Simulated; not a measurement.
# BiAs2O2: one candidate structure, part 2 of 2

Where does BiAs2O2 go from the start given, ThCr2Si2 type (I4/mmm, No. 139)?

DFT PBE, scalar-relativistic, plane waves, PAW. The steps go on from the part before.

### 4 The relaxation

Contents of input.yaml:

```yaml
crystal:
  lattice:
    - [-2.2392340903, 2.2392340903, 4.9103370328]
    - [2.2392340903, -2.2392340903, 4.9103370328]
    - [2.2392340903, 2.2392340903, -4.9103370328]
  atoms:
    - { symbol: Bi, position: [0.0, 0.0, 0.0] }
    - { symbol: As, position: [0.25, 0.75, 0.5] }
    - { symbol: As, position: [0.75, 0.25, 0.5] }
    - { symbol: O, position: [0.7488459967, 0.7488459967, 0.0] }
    - { symbol: O, position: [0.2511540033, 0.2511540033, 0.0] }
basis:
  ecutwfc: 420
kpoints:
  mp_grid: { grid: [12, 12, 12] }
hamiltonian:
  xc: pbe
scf:
  occupations: { method: gaussian, width: 0.1 }
output:
  forces: true
  stress: true
  eigenvalues: true
relax:
  adjacent_minimum: "off"
  f_tol: 0.01
  max_steps: 80
  cell: { stress_tol: 0.05 }
```

Run with:

```sh
dft run input.yaml --threads 1 --pin off --max-ram 2560MiB --backend cpu --events-out ev --progress --plain --runs-dir out
```

Log:

```text
Warning: RAYON_NUM_THREADS=1 ignored (pool sized by the plan → 1); use --threads N
Engine: dft, x86_64-unknown-linux-gnu
Pseudopotentials: kind: paw
Pseudopotential: Bi, paw, valence charge 15, recommended cutoff 420 eV (normal), Bi.paw
Pseudopotential: As, paw, valence charge 15, recommended cutoff 420 eV (normal), As.paw
Pseudopotential: O, paw, valence charge 6, recommended cutoff 420 eV (normal), O.paw
Functional definition: PBE
  parameter kappa = 0.804
  parameter beta = 0.06672455060314922
  exchange = pbe_x(kappa = kappa, mu = beta*pi^2/3)
  correlation = pbe_c(beta = beta)
Crystal: 5 atoms, lattice volume = 98.485 Å³
Basis set: ecut = 420 eV, 1961 PW (Γ), exchange–correlation on 80×80×80 points (8 copies of the dense FFT grid, shifted against one another)
Bands: 35, of which v1, the nominal top of the filled ones, is band 29 counted from 1 (28 counted from 0)
Symmetry: 16 space group operations
Space group: I4/mmm (ITA 139), of the structure as read, at distance tolerance 4.6e-5 Å
k-points: 163 of 1728
Non-local potential: Bi, projectors of the file, l = 0: 2, l = 1: 2, l = 2: 2, l = 3: 2
Non-local potential: As, projectors of the file, l = 0: 2, l = 1: 2, l = 2: 3, l = 3: 1
Non-local potential: O, projectors of the file, l = 0: 2, l = 1: 2, l = 2: 1
PAW form: soft (Blöchl's): semilocal exchange-correlation on the pseudo side does not see the compensation charge
PAW one-centre angular grid: Bi, 590 points (default); XC on 64 Gauss nodes
PAW one-centre angular grid: As, 590 points (default); XC on 64 Gauss nodes
PAW one-centre angular grid: O, 110 points (default); XC on 64 Gauss nodes
Initial density: superposition of atomic densities (neutral atoms: chi_scale 0, normalization atom), corrected by the library's trained network
Initial wavefunctions: pseudopotential atomic-orbital guess
Functional: x = pbe(κ = 0.804, μ = 0.2195149727645171), c = pbe(β = 0.06672455060314922)
SCF iter   1: F=—  HF=-23238.930079 eV  |F-HF|=—  |Δ(HF+E_count)|=         —  Δρ=6.72e-3  dr2=5.97e-2  ethr=1.77e-3  ⟨swp⟩=6.0  Hψ=22907  notcnv=0  defer=3
preconditioner: auto → LDOS  [metal: Δε(μ)=0.011 eV  Ē_g=14.497 eV  σ=0.100 eV  W_gap=0.06  n_scr=30 (ndim 8)  ℏωp=22.8 eV  f_vac=0.084  D(μ)=2.54/eV (n_scr^D=14)  β→1.0]
SCF iter   2: F=—  HF=-23238.917644 eV  |F-HF|=—  |Δ(HF+E_count)|=   1.24e-2  Δρ=2.51e-3  dr2=2.76e-3  ethr=1.05e-4  ⟨swp⟩=2.0  Hψ=8938  notcnv=0  defer=171
SCF iter   3: F=—  HF=-23238.917433 eV  |F-HF|=—  |Δ(HF+E_count)|=   2.11e-4  Δρ=8.51e-4  dr2=6.90e-4  ethr=4.84e-6  ⟨swp⟩=2.0  Hψ=10150  notcnv=0  defer=171
SCF iter   4: F=—  HF=-23238.917254 eV  |F-HF|=—  |Δ(HF+E_count)|=   1.78e-4  Δρ=2.80e-4  dr2=7.09e-5  ethr=1.21e-6  ⟨swp⟩=2.0  Hψ=10075  notcnv=0  defer=171
SCF iter   5: F=—  HF=-23238.917254 eV  |F-HF|=—  |Δ(HF+E_count)|=   6.16e-7  Δρ=4.27e-5  dr2=2.23e-6  ethr=1.24e-7  ⟨swp⟩=2.5  Hψ=8679  notcnv=0  defer=171
SCF iter   6: F=—  HF=-23238.917253 eV  |F-HF|=—  |Δ(HF+E_count)|=   5.49e-7  Δρ=1.20e-5  dr2=1.26e-7  ethr=3.91e-9  ⟨swp⟩=2.0  Hψ=10149  notcnv=0  defer=171
SCF iter   7: F=-23238.917253 eV  HF=-23238.917253 eV  |F-HF|=4.15e-10  |Δ(HF+E_count)|=   8.66e-8  Δρ=2.43e-6  dr2=4.52e-9  ethr=1.75e-10  ⟨swp⟩=9.0  Hψ=22794  notcnv=0
SCF 1 converged in 7 iterations: F = -23238.917253 eV  dr2 = 4.52e-9
relax step   1: F+E_penalty+E_count = -23238.91725337 eV  Δ(F+E_penalty+E_count) = +0.000e0 eV  max|allowed force component| = 1.487e-2 eV/Å  Δτ_max = 0.0000 Å  P = +0.132 GPa  Ω = 98.485 Å³  (7 SCF iters, dr2 threshold 1.00e-7 eV, accepted)
Crystal: 5 atoms, lattice volume = 98.324 Å³
Basis set: ecut = 420 eV, 1937 PW (Γ), exchange–correlation on 80×80×80 points (8 copies of the dense FFT grid, shifted against one another)
Initial density: handed on by an earlier stage of this run
Initial wavefunctions: those handed on with the density
iter 1 solved again at ethr=1.30e-7 eV; its pass at ethr=3.10e-3 eV (dr2=7.43e-5 eV) is discarded
SCF iter   1: F=—  HF=-23238.918219 eV  |F-HF|=—  |Δ(HF+E_count)|=         —  Δρ=3.44e-4  dr2=5.97e-5  ethr=1.30e-7  ⟨swp⟩=3.0  Hψ=29136  notcnv=0
preconditioner: auto → LDOS  [metal: Δε(μ)=0.011 eV  Ē_g=14.533 eV  σ=0.100 eV  W_gap=0.06  n_scr=30 (ndim 8)  ℏωp=22.8 eV  f_vac=0.085  D(μ)=2.50/eV (n_scr^D=14)  β→1.0]
SCF iter   2: F=—  HF=-23238.918225 eV  |F-HF|=—  |Δ(HF+E_count)|=   6.22e-6  Δρ=1.77e-4  dr2=2.65e-5  ethr=1.05e-7  ⟨swp⟩=2.0  Hψ=8747  notcnv=0
SCF iter   3: F=—  HF=-23238.918219 eV  |F-HF|=—  |Δ(HF+E_count)|=   6.23e-6  Δρ=2.02e-5  dr2=3.50e-7  ethr=4.65e-8  ⟨swp⟩=2.0  Hψ=7804  notcnv=0
SCF iter   4: F=-23238.918219 eV  HF=-23238.918219 eV  |F-HF|=9.67e-8  |Δ(HF+E_count)|=   1.89e-7  Δρ=5.70e-6  dr2=4.95e-8  ethr=5.61e-10  ⟨swp⟩=5.5  Hψ=22065  notcnv=0
SCF 2 converged in 4 iterations: F = -23238.918219 eV  dr2 = 4.95e-8
relax step   2: F+E_penalty+E_count = -23238.91821904 eV  Δ(F+E_penalty+E_count) = -9.657e-4 eV  max|allowed force component| = 2.053e-2 eV/Å  Δτ_max = 0.0020 Å  P = +0.181 GPa  Ω = 98.324 Å³  energy of the carried Pulay correction = +2.591e-4 eV  (4 SCF iters, dr2 threshold 3.20e-7 eV, accepted)
Crystal: 5 atoms, lattice volume = 98.640 Å³
iter 1 solved again at ethr=2.42e-7 eV; its pass at ethr=3.10e-3 eV (dr2=1.38e-4 eV) is discarded
SCF iter   1: F=—  HF=-23238.917822 eV  |F-HF|=—  |Δ(HF+E_count)|=         —  Δρ=3.74e-4  dr2=1.08e-4  ethr=2.42e-7  ⟨swp⟩=2.3  Hψ=25233  notcnv=0
preconditioner: auto → LDOS  [metal: Δε(μ)=0.015 eV  Ē_g=14.507 eV  σ=0.100 eV  W_gap=0.09  n_scr=30 (ndim 8)  ℏωp=22.7 eV  f_vac=0.086  D(μ)=2.52/eV (n_scr^D=14)  β→1.0]
SCF iter   2: F=—  HF=-23238.917808 eV  |F-HF|=—  |Δ(HF+E_count)|=   1.38e-5  Δρ=1.69e-4  dr2=1.65e-5  ethr=1.90e-7  ⟨swp⟩=2.0  Hψ=7928  notcnv=0
SCF iter   3: F=—  HF=-23238.917805 eV  |F-HF|=—  |Δ(HF+E_count)|=   2.86e-6  Δρ=3.69e-5  dr2=9.40e-7  ethr=2.89e-8  ⟨swp⟩=2.0  Hψ=10296  notcnv=0
SCF iter   4: F=-23238.917805 eV  HF=-23238.917805 eV  |F-HF|=3.54e-8  |Δ(HF+E_count)|=   2.03e-7  Δρ=8.65e-6  dr2=7.11e-8  ethr=1.91e-10  ⟨swp⟩=5.9  Hψ=24503  notcnv=0
SCF 3 converged in 4 iterations: F = -23238.917805 eV  dr2 = 7.11e-8
relax step   3: F+E_penalty+E_count = -23238.91780525 eV  Δ(F+E_penalty+E_count) = +4.138e-4 eV  max|allowed force component| = 1.438e-3 eV/Å  Δτ_max = 0.0028 Å  P = -0.151 GPa  Ω = 98.640 Å³  energy of the carried Pulay correction = -2.491e-4 eV  (4 SCF iters, dr2 threshold 1.09e-7 eV, accepted)
Crystal: 5 atoms, lattice volume = 98.429 Å³
iter 1 solved again at ethr=1.09e-7 eV; its pass at ethr=3.10e-3 eV (dr2=6.22e-5 eV) is discarded
SCF iter   1: F=—  HF=-23238.918257 eV  |F-HF|=—  |Δ(HF+E_count)|=         —  Δρ=2.65e-4  dr2=5.75e-5  ethr=1.09e-7  ⟨swp⟩=2.1  Hψ=24288  notcnv=0
preconditioner: auto → LDOS  [metal: Δε(μ)=0.020 eV  Ē_g=14.519 eV  σ=0.100 eV  W_gap=0.11  n_scr=30 (ndim 8)  ℏωp=22.8 eV  f_vac=0.085  D(μ)=2.51/eV (n_scr^D=14)  β→1.0]
SCF iter   2: F=—  HF=-23238.918255 eV  |F-HF|=—  |Δ(HF+E_count)|=   1.27e-6  Δρ=9.56e-5  dr2=4.97e-6  ethr=1.01e-7  ⟨swp⟩=2.0  Hψ=7912  notcnv=0
SCF iter   3: F=—  HF=-23238.918254 eV  |F-HF|=—  |Δ(HF+E_count)|=   1.53e-6  Δρ=2.48e-5  dr2=5.10e-7  ethr=8.72e-9  ⟨swp⟩=2.0  Hψ=10281  notcnv=0
SCF iter   4: F=-23238.918254 eV  HF=-23238.918254 eV  |F-HF|=1.30e-8  |Δ(HF+E_count)|=   1.07e-7  Δρ=5.77e-6  dr2=3.80e-8  ethr=1.32e-10  ⟨swp⟩=6.0  Hψ=23880  notcnv=0
SCF 4 converged in 4 iterations: F = -23238.918254 eV  dr2 = 3.80e-8
relax step   4: F+E_penalty+E_count = -23238.91825377 eV  Δ(F+E_penalty+E_count) = -4.485e-4 eV  max|allowed force component| = 3.280e-3 eV/Å  Δτ_max = 0.0021 Å  P = -0.008 GPa  Ω = 98.429 Å³  energy of the carried Pulay correction = +8.963e-5 eV  (4 SCF iters, dr2 threshold 7.50e-8 eV, accepted)
Initial wavefunctions: pseudopotential atomic-orbital guess (no wavefunctions were taken with the density)
iter 1 solved again at ethr=3.28e-8 eV; its pass at ethr=3.10e-3 eV (dr2=1.87e-5 eV) is discarded
SCF iter   1: F=—  HF=-23238.918073 eV  |F-HF|=—  |Δ(HF+E_count)|=         —  Δρ=2.55e-5  dr2=1.18e-7  ethr=3.28e-8  ⟨swp⟩=4.1  Hψ=39280  notcnv=0
preconditioner: auto → LDOS  [metal: Δε(μ)=0.020 eV  Ē_g=14.518 eV  σ=0.100 eV  W_gap=0.11  n_scr=30 (ndim 8)  ℏωp=22.8 eV  f_vac=0.085  D(μ)=2.51/eV (n_scr^D=14)  β→1.0]
SCF iter   2: F=—  HF=-23238.918090 eV  |F-HF|=—  |Δ(HF+E_count)|=   1.75e-5  Δρ=5.55e-6  dr2=2.52e-8  ethr=2.07e-10  ⟨swp⟩=2.1  Hψ=10392  notcnv=0
SCF iter   3: F=—  HF=-23238.918090 eV  |F-HF|=—  |Δ(HF+E_count)|=   6.92e-9  Δρ=1.51e-6  dr2=2.67e-9  ethr=4.42e-11  ⟨swp⟩=2.0  Hψ=10374  notcnv=0
SCF iter   4: F=—  HF=-23238.918090 eV  |F-HF|=—  |Δ(HF+E_count)|=  8.80e-10  Δρ=8.39e-7  dr2=4.56e-10  ethr=4.68e-12  ⟨swp⟩=2.0  Hψ=10371  notcnv=0
SCF iter   5: F=-23238.918090 eV  HF=-23238.918090 eV  |F-HF|=1.46e-11  |Δ(HF+E_count)|=  2.18e-11  Δρ=1.58e-7  dr2=2.97e-11  ethr=1.00e-12  ⟨swp⟩=4.1  Hψ=23271  notcnv=0
SCF 5 converged in 5 iterations: F = -23238.918090 eV  dr2 = 2.97e-11
relax step   5: F+E_penalty+E_count = -23238.91809045 eV  Δ(F+E_penalty+E_count) = +1.633e-4 eV  max|allowed force component| = 3.311e-3 eV/Å  Δτ_max = 0.0000 Å  P = -0.010 GPa  Ω = 98.429 Å³  stress off target by 1.46e-2 GPa  SCF on the basis re-selected at this cell (its energy is not comparable with the rows above)  (5 SCF iters)
basis re-selected at this cell: Δ(F+E_penalty+E_count) = +1.633e-4 eV, ΔP = -0.002 GPa vs the last step (what re-selecting the basis moved, of the pressure what is left beyond the Pulay correction that the steps carried, after the strain that the cell walked since its last selection, with what the two solves' SCF thresholds leave and, on support functions, any second-order correction that the steps lacked; it is no measure of the basis error at this ecutwfc). This SCF's stress stands 1.46e-2 GPa from its target on what of the cell is left free (relax.cell.stress_tol is 5.00e-2 GPa) and its largest allowed force component is 3.31e-3 eV/Å (relax.f_tol is 1.00e-2 eV/Å): within both
SCF converged after 5 iterations
Free energy (F): -23238.918090 eV
Harris-Foulkes:  -23238.918090 eV  (|F-HF|=1.46e-11)
Internal energy: -23238.905544 eV  (E = F + TS)
E sigma→0 (E₀):  -23238.911817 eV
Entropy (-TS):   -0.012547 eV (-2.509 meV/atom)
Fermi energy:    9.232541 eV
--- Per-component energies (eV) ---
  E_band       = -653.138265
  E_kinetic    = 849.501421
  E_local      = -6369.071568  (includes V_loc(G=0)·N_el)
  E_nonlocal   = -684.453203
  E_hartree    = 2963.059380
  E_xc         = -455.669951
  E_vxc        = -488.456966  (∫ρ·V_xc dr)
  E_paw        = -14644.746621  (= ΣΔE_a)
  E_vpaw       = 113.219201  (= ΣTr[D̂ρ^β])
  E_aug_tail   = 0.004174  (compensation charges beyond the density's cutoff)
  E_ewald      = -4897.529176
  E_smearing   = -0.012547  (= −TS)
  E_closure    = 0.000000  (closes the sum)
  Σ components = -23238.918090   (vs F -23238.918090, Δ=0.00e0)
--- Forces (eV/Å), atoms counted from 1 ---
  atom   1  Bi     0.00000000     0.00000000     0.00000000
  atom   2  As     0.00000000     0.00000000     0.00000000
  atom   3  As    -0.00000000    -0.00000000     0.00000000
  atom   4  O     -0.00000000     0.00000000    -0.00331105
  atom   5  O     -0.00000000     0.00000000     0.00331105
  max |Σ_I F_I| component: 2.71e-18 eV/Å
--- Stress (GPa, compression-positive) ---
       -0.014580       0.000000       0.000000
        0.000000      -0.014580       0.000000
        0.000000       0.000000      -0.000606
  P = ⅓ Tr σ = -0.0099 GPa (-0.099 kbar)
--- Band table (eV; the first three rows and the last of 163) ---
  k-point 0: bands = ["-27.7377", "-27.7294", "-27.7108", "-27.7100", "-27.5181", "-27.5181", "-27.5136", "-27.5136", "-27.4522", "-27.4386", "-14.2239", "-14.1389", "-14.1389", "-14.0510", "-14.0504", "-10.8732", "-9.6550", "-1.9379", "-0.3544", "0.3050", "1.2743", "1.2743", "2.5714", "3.8073", "3.8073", "5.8455", "8.4691", "8.9737", "8.9737", "9.2926", "13.3266", "13.3266", "13.8807", "14.1573", "14.3033"]
  k-point 1: bands = ["-27.7368", "-27.7286", "-27.7113", "-27.7109", "-27.5182", "-27.5178", "-27.5139", "-27.5136", "-27.4517", "-27.4390", "-14.2229", "-14.1392", "-14.1391", "-14.0506", "-14.0501", "-10.8295", "-9.6911", "-1.9443", "-0.8248", "0.0319", "1.4387", "1.9054", "2.6449", "3.8664", "4.0518", "5.8237", "7.7251", "8.9357", "9.2341", "9.7949", "12.7966", "13.2640", "13.6138", "14.0554", "14.0986"]
  k-point 2: bands = ["-27.7343", "-27.7266", "-27.7136", "-27.7126", "-27.5183", "-27.5169", "-27.5149", "-27.5135", "-27.4503", "-27.4401", "-14.2203", "-14.1401", "-14.1394", "-14.0514", "-14.0475", "-10.7053", "-9.7872", "-1.9876", "-1.5439", "-0.5697", "1.9136", "2.8590", "3.0968", "4.0349", "4.6062", "5.7996", "6.9088", "8.8223", "9.0506", "10.7982", "11.8554", "12.5261", "13.0720", "13.5516", "13.9711"]
  k-point 162: bands = ["-27.7377", "-27.7294", "-27.7108", "-27.7100", "-27.5181", "-27.5181", "-27.5136", "-27.5136", "-27.4522", "-27.4387", "-14.2077", "-14.1376", "-14.1376", "-14.0515", "-14.0503", "-10.9111", "-9.6049", "-2.2218", "-0.3910", "-0.2377", "1.1407", "1.1407", "3.8823", "3.8823", "4.6314", "5.3529", "9.1417", "9.2729", "9.6033", "9.6033", "11.5184", "14.0893", "14.0893", "14.2816", "14.2816"]
--- Relaxed structure (4 steps of the walk, 4 accepted, 1 SCFs on fresh bases) ---
  F+E_penalty+E_count = -23238.91809045 eV   max|allowed force component| = 3.311e-3 eV/Å   (the final SCF, on the basis selected at the relaxed cell)
  cell:  # Å, volume = 98.4293 Å³
    - [-2.2443162045772165, 2.2443162045772165, 4.885356518120012]
    - [2.2443162045772165, -2.2443162045772165, 4.885356518120012]
    - [2.2443162045772165, 2.2443162045772165, -4.885356518120012]
  atoms:
    - { symbol: Bi, position: [-8.831998009450438e-21, -8.831998009450441e-21, 8.252273076304711e-36] }
    - { symbol: As, position: [0.25, 0.75, 0.5] }
    - { symbol: As, position: [0.75, 0.25, 0.5] }
    - { symbol: O, position: [0.7481413854226988, 0.7481413854226988, -2.776029320691349e-36] }
    - { symbol: O, position: [0.2518586145773013, 0.2518586145773013, -9.008118309355944e-37] }
```

Wall time 39 s (1 thread of AMD EPYC 9R45 (Zen 5), shared host); peak memory 0.71 GiB.

The steps of the relaxation:

| step | E - E(step 1) (eV/cell) | largest force component (eV/Å) | pressure (GPa) | volume (Å³) |
| --- | --- | --- | --- | --- |
| 1 | 0.0000 | 0.0149 | 0.13 | 98.49 |
| 2 | -0.0010 | 0.0205 | 0.18 | 98.32 |
| 3 | -0.0006 | 0.0014 | -0.15 | 98.64 |
| 4 | -0.0010 | 0.0033 | -0.01 | 98.43 |
| 5 | -0.0008 | 0.0033 | -0.01 | 98.43 |

Step 1 is the start. Step 5 repeats the geometry before it on a plane-wave basis chosen anew for that cell, so its energy need not be comparable with the rows above.

Lengths and angles in the start's conventional setting:

|  | before | after | change |
| --- | --- | --- | --- |
| a (Å) | 4.478 | 4.489 | +0.2 % |
| b (Å) | 4.478 | 4.489 | +0.2 % |
| c (Å) | 9.821 | 9.771 | -0.5 % |
| volume (Å³/atom) | 19.70 | 19.69 | -0.1 % |
| shortest distance (Å) | 2.239 | 2.244 | +0.2 % |
| space group (0.01 Å) | I4/mmm | I4/mmm | same |

Forces and stress were held to the start's 16 operations: a distortion of lower symmetry was not tested.

### 5 Variant: chi_scale 0.3

Contents of input.yaml:

```yaml
crystal:
  lattice:
    - [-2.2443162046, 2.2443162046, 4.8853565181]
    - [2.2443162046, -2.2443162046, 4.8853565181]
    - [2.2443162046, 2.2443162046, -4.8853565181]
  atoms:
    - { symbol: Bi, position: [0.0, 0.0, 0.0] }
    - { symbol: As, position: [0.25, 0.75, 0.5] }
    - { symbol: As, position: [0.75, 0.25, 0.5] }
    - { symbol: O, position: [0.7481413854, 0.7481413854, 0.0] }
    - { symbol: O, position: [0.2518586146, 0.2518586146, 0.0] }
basis:
  ecutwfc: 420
kpoints:
  mp_grid: { grid: [12, 12, 12] }
hamiltonian:
  xc: pbe
scf:
  occupations: { method: gaussian, width: 0.1 }
  initial_density: { chi_scale: 0.3 }
output:
  forces: true
  eigenvalues: true
  stress: true
```

Run with:

```sh
dft run input.yaml --threads 1 --pin off --max-ram 2560MiB --backend cpu --events-out ev --progress --plain --runs-dir out
```

Log, cut to the lines that bear on the results:

```text
Warning: RAYON_NUM_THREADS=1 ignored (pool sized by the plan → 1); use --threads N
[...]
Pseudopotentials: kind: paw
Pseudopotential: Bi, paw, valence charge 15, recommended cutoff 420 eV (normal), Bi.paw
Pseudopotential: As, paw, valence charge 15, recommended cutoff 420 eV (normal), As.paw
Pseudopotential: O, paw, valence charge 6, recommended cutoff 420 eV (normal), O.paw
Functional definition: PBE
[...]
Crystal: 5 atoms, lattice volume = 98.429 Å³
Basis set: ecut = 420 eV, 1937 PW (Γ), exchange–correlation on 80×80×80 points (8 copies of the dense FFT grid, shifted against one another)
Bands: 35, of which v1, the nominal top of the filled ones, is band 29 counted from 1 (28 counted from 0)
Symmetry: 16 space group operations
Space group: I4/mmm (ITA 139), of the structure as read, at distance tolerance 4.6e-5 Å
k-points: 163 of 1728
[...]
SCF iter   1: F=—  HF=-23284.672234 eV  |F-HF|=—  |Δ(HF+E_count)|=         —  Δρ=4.15e-1  dr2=2.55e2  ethr=3.10e-3  ⟨swp⟩=6.8  Hψ=25881  notcnv=0  defer=4
[...]
SCF iter  11: F=-23238.918090 eV  HF=-23238.918090 eV  |F-HF|=4.33e-9  |Δ(HF+E_count)|=   6.34e-8  Δρ=2.87e-6  dr2=7.19e-9  ethr=1.29e-10  ⟨swp⟩=2.2  Hψ=18631  notcnv=0
[...]
SCF converged after 11 iterations
Free energy (F): -23238.918090 eV
[...]
E sigma→0 (E₀):  -23238.911817 eV
Entropy (-TS):   -0.012547 eV (-2.509 meV/atom)
Fermi energy:    9.232543 eV
[...]
--- Forces (eV/Å), atoms counted from 1 ---
  atom   1  Bi     0.00000000     0.00000000     0.00000000
  atom   2  As    -0.00000000     0.00000000     0.00000000
  atom   3  As     0.00000000    -0.00000000     0.00000000
  atom   4  O      0.00000000     0.00000000    -0.00335469
  atom   5  O      0.00000000     0.00000000     0.00335469
[...]
--- Stress (GPa, compression-positive) ---
       -0.014432       0.000000       0.000000
        0.000000      -0.014432       0.000000
        0.000000       0.000000      -0.000436
  P = ⅓ Tr σ = -0.0098 GPa (-0.098 kbar)
--- Band table (eV; the first three rows and the last of 163) ---
[...]
```

It took 13 s on 1 thread of AMD EPYC 9R45 (Zen 5), shared host; peak memory 0.66 GiB.

| run | ending | energy change | pressure (GPa) | gap (eV) | force (eV/Å) | cycles | time |
| --- | --- | --- | --- | --- | --- | --- | --- |
| step 4 | converged | 0 | 0.0 | 0.00 | 0.00 | - | 39 s |
| variant | converged | 0.0 meV/atom | 0.0 | 0.00 | 0.00 | 11 | 13 s |

The changed start doesn't alter the result here (within 0.5 meV/atom).

### 6 Results

What follows sums up all 2 parts. Changes of volume or cell count from the first structure of part 1.

Formation energies count from the elements, computed with the same settings in runs not shown here.

```
                          quantity                                                                      value
               cell (conventional)  a = 4.489 Å, b = 4.489 Å, c = 9.771 Å, α = 90.00°, β = 90.00°, γ = 90.00°
                       space group                                                           I4/mmm (No. 139)
                            volume                                                              19.69 Å³/atom
                   gap on the mesh                                                               none (metal)
formation energy from the elements                                                             -0.031 eV/atom
```

**Reading.** The space group stayed I4/mmm, and from the first guess the volume went from 17.14 to 19.69 Å³/atom. With -0.03 eV/atom it lies under the elements, which doesn't yet make it stable against other compounds of them. Spin-orbit coupling is left out for Bi. Spin polarisation is off in the runs that give these values; a magnetic solution could lie lower.
